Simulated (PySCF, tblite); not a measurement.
# C₇H₁₃Ga: geometry, infrared bands and NMR shifts

Wanted: the infrared bands and NMR shifts of C₇H₁₃Ga (`CC(C)C#[C][Ga]([CH3])[CH3]`), by calculation.

Programs: tblite 0.8.0 and PySCF 2.14.0, with density-fitted response routines of our own. Each step states its level of theory. These are calculated values for one molecule in the gas phase, unless marked as measured. Atoms count from 0, in the outputs and in this text.

### Step 1. Starting geometry

21 atoms, charge 0, multiplicity 1; geometry from: force field or distance geometry start.

Bonds of the start (Å): C0–C1 1.50, C1–C2 1.52, C1–C3 1.47, C3–C4 1.21, C4–Ga5 2.02, Ga5–C6 1.85, Ga5–C7 1.90, C0–H8 1.10, C0–H9 1.10, C0–H10 1.12, C1–H11 1.12, C2–H12 1.11, C2–H13 1.11, C2–H14 1.12, C6–H15 1.12, C6–H16 1.11, C6–H17 1.11, C7–H18 1.10, C7–H19 1.11, C7–H20 1.11.

### Step 2. Optimising the geometry with GFN2-xTB

Job settings and geometry (Å):

```
{"job": {"kind": "relax", "xc": "GFN2-xTB", "basis": "xTB"}, "charge": 0, "multiplicity": 1}
C     -2.714400     1.293300    -0.282600
C     -2.295400    -0.145600    -0.217600
C     -2.642500    -0.829900     1.094400
C     -0.823600    -0.113100    -0.287200
C      0.380300    -0.102800    -0.349900
Ga     2.395600    -0.052000    -0.516600
C      3.078100     1.558700     0.094800
C      2.966400    -1.860000    -0.376300
H     -2.323300     1.713600    -1.223300
H     -2.284200     1.878500     0.548300
H     -3.826900     1.378100    -0.312800
H     -2.662200    -0.761900    -1.080200
H     -1.977700    -1.717700     1.188900
H     -3.697000    -1.180100     1.097700
H     -2.449700    -0.180800     1.981500
H      4.142400     1.358000     0.366500
H      3.022400     2.338700    -0.695300
H      2.537100     1.930800     0.994600
H      3.959800    -1.825200    -0.849700
H      2.228800    -2.357300    -1.042800
H      2.977000    -2.306300     0.644000
```

Run with:

```
$ OMP_NUM_THREADS=1 python probes_run.py task.json out
```

This one command runs all jobs of the session in turn.

What it wrote:

```text
step      E/eV     max force
  0    -616.99113    3.221
  1    -617.31160    2.232
  2    -617.36977    5.724
  3    -617.54876    1.072
  4    -617.61500    1.113
  5    -617.73558    0.857
  6    -617.78112    0.595
  7    -617.84065    0.752
  8    -617.86975    0.691
  9    -617.89206    0.303
 10    -617.90780    0.245
 11    -617.92060    0.288
 12    -617.92856    0.263
 13    -617.93426    0.165
 14    -617.93897    0.148
 15    -617.94358    0.205
 16    -617.94748    0.187
 17    -617.95049    0.164
 18    -617.95341    0.180
 19    -617.95711    0.207
 20    -617.96177    0.236
 21    -617.96706    0.202
 22    -617.97218    0.194
 23    -617.97619    0.149
 24    -617.97901    0.188
 25    -617.98111    0.146
 26    -617.98272    0.101
 27    -617.98413    0.126
 28    -617.98560    0.162
 29    -617.98733    0.159
 30    -617.98955    0.113
 31    -617.99217    0.181
 32    -617.99462    0.170
 33    -617.99643    0.087
 34    -617.99784    0.078
 35    -617.99927    0.095
 36    -618.00060    0.116
 37    -618.00161    0.073
 38    -618.00241    0.064
 39    -618.00337    0.081
 40    -618.00466    0.121
 41    -618.00585    0.107
 42    -618.00647    0.054
 43    -618.00672    0.031
 44    -618.00689    0.035
 45    -618.00712    0.053
 46    -618.00738    0.055
 47    -618.00760    0.035
 48    -618.00780    0.032
 49    -618.00807    0.061
 50    -618.00843    0.089
 51    -618.00884    0.083
 52    -618.00918    0.049
 53    -618.00946    0.049
 54    -618.00982    0.074
 55    -618.01036    0.121
 56    -618.01102    0.122
 57    -618.01159    0.076
 58    -618.01203    0.040
 59    -618.01240    0.064
 60    -618.01274    0.070
 61    -618.01297    0.039
 62    -618.01314    0.023
 63    -618.01330    0.051
 64    -618.01352    0.064
 65    -618.01374    0.049
 66    -618.01390    0.027
 67    -618.01401    0.025
 68    -618.01411    0.035
 69    -618.01419    0.032
 70    -618.01424    0.016
 71    -618.01427    0.015
 72    -618.01429    0.022
 73    -618.01432    0.021
 74    -618.01436    0.018
 75    -618.01439    0.018
 76    -618.01443    0.023
 77    -618.01448    0.025
 78    -618.01455    0.021
 79    -618.01462    0.030
 80    -618.01471    0.032
 81    -618.01482    0.046
 82    -618.01492    0.044
 83    -618.01500    0.027
 84    -618.01507    0.026
 85    -618.01515    0.030
 86    -618.01523    0.041
 87    -618.01532    0.036
 88    -618.01542    0.022
 89    -618.01552    0.028
 90    -618.01565    0.048
 91    -618.01578    0.051
 92    -618.01588    0.033
 93    -618.01596    0.017
 94    -618.01602    0.024
 95    -618.01608    0.032
 96    -618.01612    0.021
 97    -618.01613    0.008
```

Relaxation path: (not every step is listed)

| step | energy from step 0 (eV) | largest force (eV/Å) |
| --- | --- | --- |
| 0 | 0.0000 | 3.2210 |
| 1 | -0.3205 | 2.2323 |
| 2 | -0.3786 | 5.7240 |
| 3 | -0.5576 | 1.0722 |
| 4 | -0.6239 | 1.1134 |
| 5 | -0.7445 | 0.8573 |
| 6 | -0.7900 | 0.5947 |
| 7 | -0.8495 | 0.7522 |
| 8 | -0.8786 | 0.6906 |
| 16 | -0.9564 | 0.1874 |
| 24 | -0.9879 | 0.1881 |
| 32 | -1.0035 | 0.1695 |
| 40 | -1.0135 | 0.1213 |
| 48 | -1.0167 | 0.0316 |
| 56 | -1.0199 | 0.1223 |
| 64 | -1.0224 | 0.0643 |
| 72 | -1.0232 | 0.0222 |
| 80 | -1.0236 | 0.0319 |
| 88 | -1.0243 | 0.0217 |
| 92 | -1.0248 | 0.0333 |
| 93 | -1.0248 | 0.0166 |
| 94 | -1.0249 | 0.0241 |
| 95 | -1.0249 | 0.0320 |
| 96 | -1.0250 | 0.0214 |
| 97 | -1.0250 | 0.0079 |

Distances of close pairs at the start and the end, largest changes first:

```
  bond  before (Å)  after (Å)  change (Å)
Ga5–C6       1.853      2.036      +0.183
Ga5–C7       1.901      2.036      +0.135
C4–Ga5       2.023      1.970      -0.053
 C0–C1       1.500      1.531      +0.031
C2–H14       1.116      1.088      -0.028
C0–H10       1.116      1.088      -0.028
C2–H12       1.113      1.088      -0.025
C1–H11       1.122      1.098      -0.024
```

The end geometry stands in the next job.

### Step 3. Harmonic vibrations with GFN2-xTB

Job settings and geometry (Å):

```
{"job": {"kind": "ir", "xc": "GFN2-xTB", "basis": "xTB"}, "charge": 0, "multiplicity": 1}
C     -2.872748     1.302103    -0.286747
C     -2.343683    -0.131259    -0.188146
C     -2.847418    -0.816323     1.085444
C     -0.887142    -0.131144    -0.205163
C      0.325246    -0.122869    -0.196707
Ga     2.294706    -0.142059    -0.192149
C      3.254822     1.630894     0.090718
C      3.210174    -1.941322    -0.458309
H     -2.510909     1.780732    -1.194224
H     -2.537442     1.887437     0.567099
H     -3.960984     1.299055    -0.302233
H     -2.694250    -0.700396    -1.059295
H     -2.461195    -1.831216     1.150743
H     -3.934977    -0.855128     1.086070
H     -2.516994    -0.265566     1.963853
H      4.321895     1.469984     0.269848
H      3.153573     2.277257    -0.785790
H      2.840099     2.173534     0.944551
H      4.223401    -1.811842    -0.849172
H      2.648623    -2.571792    -1.152702
H      3.286286    -2.483136     0.488798
```

What it wrote:

```text
mode    cm-1     km/mol
  1     -13.4      0.05
  2      -7.1      0.01
  3      37.0      0.03
  4      39.4      0.69
  5      57.7      2.12
  6     110.2      2.27
  7     119.3      3.08
  8     136.7      5.75
  9     193.8      5.87
 10     197.4      3.22
 11     215.2     22.55
 12     232.4      4.88
 13     301.0     10.38
 14     383.8     11.55
 15     473.9     29.11
 16     484.5      0.25
 17     523.2     73.15
 18     526.8     24.63
 19     569.3      0.28
 20     601.5     56.81
 21     617.1    137.84
 22     660.0    188.77
 23     858.8      2.98
 24     945.3      2.68
 25     977.1      1.82
 26     985.3      0.04
 27    1109.2      6.06
 28    1130.2      4.84
 29    1178.9      6.70
 30    1259.6      3.19
 31    1268.2      3.49
 32    1285.6      2.40
 33    1303.4     16.47
 34    1401.4      2.00
 35    1414.5      0.50
 36    1440.8      0.68
 37    1441.6      0.50
 38    1451.0      1.28
 39    1451.7      0.15
 40    1490.0      1.09
 41    1494.5      0.61
 42    1498.1      3.25
 43    1505.5      3.40
 44    2242.1    130.97
 45    2896.0     43.72
 46    2934.6     19.39
 47    2936.4     19.27
 48    2937.6      5.14
 49    2939.5     46.57
 50    2946.0     43.73
 51    2947.8     35.10
 52    3024.1      0.71
 53    3028.6    108.77
 54    3030.3      6.33
 55    3036.0     67.39
 56    3038.8      3.60
 57    3039.5     43.50
```

The strongest bands and the atoms that carry them (share of the mass-weighted mode):

| cm⁻¹ | km/mol | atoms |
| --- | --- | --- |
| 523 | 73.2 | C7 31 %, C6 29 %, Ga5 25 % |
| 602 | 56.8 | H15 21 %, H19 20 %, H18 19 %, H17 15 % |
| 617 | 137.8 | H20 25 %, H16 23 %, H17 12 % |
| 660 | 188.8 | H15 24 %, H18 20 %, H19 15 %, H17 11 % |
| 2242 | 131.0 | C3 55 %, C4 44 % |
| 2940 | 46.6 | H16 36 %, H20 30 %, H17 19 % |
| 3029 | 108.8 | H13 51 %, H10 37 % |
| 3036 | 67.4 | H14 32 %, H9 28 %, H8 16 %, H12 12 % |

### Step 4. NMR shieldings: PBE0/pcSseg-1

Settings changed since step 3:

```diff
@@ -1,2 +1,2 @@
-{"job": {"kind": "ir", "xc": "GFN2-xTB", "basis": "xTB"}, "charge": 0, "multiplicity": 1}
+{"job": {"kind": "nmr", "xc": "PBE0", "basis": "pcSseg-1"}, "charge": 0, "multiplicity": 1}
 C     -2.872748     1.302103    -0.286747
```

Level: GIAO PBE0/pcSseg-1 NMR shielding, non-relativistic, gas phase.

What it wrote:

```text
coarse grid: 75816 points
cycle   1  E = -2198.3885615248  dE = -8.027e-02  |g| = 1.128e+00  |ddm| = 4.341e+00
cycle   2  E = -2198.3080168118  dE =  8.054e-02  |g| = 1.336e+00  |ddm| = 1.948e+00
cycle   3  E = -2198.5483398384  dE = -2.403e-01  |g| = 8.610e-02  |ddm| = 1.184e+00
cycle   4  E = -2198.5486771439  dE = -3.373e-04  |g| = 4.905e-02  |ddm| = 9.382e-02
cycle   5  E = -2198.5491509190  dE = -4.738e-04  |g| = 1.725e-02  |ddm| = 4.127e-02
cycle   6  E = -2198.5492201987  dE = -6.928e-05  |g| = 4.182e-03  |ddm| = 1.511e-02
cycle   7  E = -2198.5492246818  dE = -4.483e-06  |g| = 7.429e-04  |ddm| = 4.446e-03
final grid: 161584 points
cycle   8  E = -2198.5491901828  dE =  8.745e-08  |g| = 1.006e-03  |ddm| = 2.854e-03
cycle   9  E = -2198.5491896800  dE =  5.028e-07  |g| = 1.729e-03  |ddm| = 2.567e-03
cycle  10  E = -2198.5491904258  dE = -7.458e-07  |g| = 3.508e-04  |ddm| = 1.539e-03
cycle  11  E = -2198.5491904572  dE = -3.142e-08  |g| = 2.731e-05  |ddm| = 2.922e-04
cycle  12  E = -2198.5491904574  dE = -1.824e-10  |g| = 2.273e-06  |ddm| = 3.337e-05
converged SCF energy = -2198.5491904574

GIAO shielding tensors (ppm)
atom      isotropic    diamagn.    paramagn.     s11        s22        s33       span
  0 C      161.057     247.298     -86.241    145.283    152.198    185.691     40.408
  1 C      161.916     246.202     -84.287    154.874    160.085    170.788     15.915
  2 C      161.292     247.517     -86.225    144.949    153.131    185.797     40.848
  3 C       60.095     273.971    -213.876    -42.150    -32.655    255.090    297.240
  4 C       87.456     267.917    -180.462     -0.390      6.618    256.139    256.529
  5 Ga    1180.049    2640.949   -1460.900    905.229   1304.867   1330.050    424.821
  6 C      183.788     252.886     -69.098    167.711    187.799    195.854     28.143
  7 C      183.508     252.981     -69.473    167.703    186.037    196.784     29.081
  8 H       30.181      30.643      -0.462     26.035     28.385     36.124     10.089
  9 H       30.566      31.013      -0.447     27.766     29.013     34.919      7.153
 10 H       30.699      29.091       1.607     26.318     28.170     37.608     11.290
 11 H       29.062      31.563      -2.501     25.357     27.354     34.477      9.120
 12 H       30.178      30.748      -0.570     25.854     28.511     36.170     10.316
 13 H       30.660      29.117       1.543     26.332     28.083     37.564     11.232
 14 H       30.585      31.074      -0.490     27.780     29.076     34.898      7.119
 15 H       31.126      27.919       3.207     26.149     28.877     38.352     12.203
 16 H       31.327      30.873       0.454     26.961     28.413     38.606     11.644
 17 H       31.199      32.324      -1.126     26.373     29.001     38.222     11.850
 18 H       31.160      27.913       3.247     26.278     28.764     38.438     12.160
 19 H       31.095      32.132      -1.038     26.115     29.136     38.033     11.918
 20 H       31.368      30.538       0.830     27.207     28.220     38.677     11.469
```

It took 46 s on 1 thread of Arm Neoverse V2, shared host; peak memory 0.97 GiB.

Shifts follow as δ = σ(reference) − σ, with reference shieldings (ppm) from runs at the same level and on the same kind of geometry: 1H TMS 31.72, 13C TMS 186.9. The references are single molecules in the gas phase. Atoms listed in one row are averaged.

```
                       atoms                               environment  σ (ppm)  δ (ppm)
                          C3                             alkyne carbon     60.1    126.8
                          C4                             alkyne carbon     87.5     99.5
                      C0, C2                             methyl carbon    161.2     25.8
                          C1                        propargylic sp3 CH    161.9     25.0
                      C6, C7                methyl carbon bonded to Ga    183.6      3.3
                         H11          hydrogen on a propargylic sp3 CH    29.06     2.65
  H8, H9, H10, H12, H13, H14               hydrogen on a methyl carbon    30.48     1.24
H15, H16, H17, H18, H19, H20  hydrogen on a methyl carbon bonded to Ga    31.21     0.50
                         Ga5                          Ga bonded to 3 C     1180        –
```

Charges from the same density, by scheme (e):

```
 atoms  Mulliken    IAO  Hirshfeld  ESP fit
C0, C2     -0.21  -0.41      -0.11    -0.57
    C1     -0.36  -0.11      -0.01     0.61
    C3      0.12  -0.02      -0.04    -0.14
    C4     -0.54  -0.37      -0.24    -0.57
   Ga5      0.92   0.83       0.51     1.05
C6, C7     -0.68  -0.72      -0.25    -0.88
```

Mayer bond orders: C0–C1 1.03, C1–C2 1.03, C1–C3 0.96, C3–C4 2.62, C4–Ga5 0.81, Ga5–C6 0.90, Ga5–C7 0.90.

### Step 5. Results

| quantity | value |
| --- | --- |
| strongest single infrared mode (GFN2-xTB) | 660 cm⁻¹, 189 km/mol |
| zero-point energy (GFN2-xTB) | 106.3 kcal/mol |
| 13C shifts against TMS (PBE0/pcSseg-1, means over atoms taken as alike) | 126.8, 99.5, 25.8, 25.0, 3.3 ppm |
| 1H shifts against TMS (PBE0/pcSseg-1, means over atoms taken as alike) | 2.65, 1.24, 0.50 ppm |
| shieldings of Ga (PBE0/pcSseg-1) | Ga5 1180.0 ppm |

**Reading.** Relaxing lowered the energy by 1.025 eV in 97 steps; the close pair that moved most is Ga5–C6, from 1.853 to 2.036 Å. The lowest mode is slightly imaginary (13i cm⁻¹), a soft motion within the noise of the Hessian, so the minimum is not strictly shown. The strongest single mode, at 660 cm⁻¹, is spread over several atoms, H15, H18, H19, H17 among them. GFN2-xTB is a fitted tight-binding method: band positions and strengths are rough. Its intensities can rank the bands wrongly. At PBE0/pcSseg-1: Shielding is most anisotropic at Ga5 (span 425 ppm, paramagnetic term -1461 ppm). Spin-orbit coupling is left out, which matters for shieldings and couplings at and beside the heavy atoms.
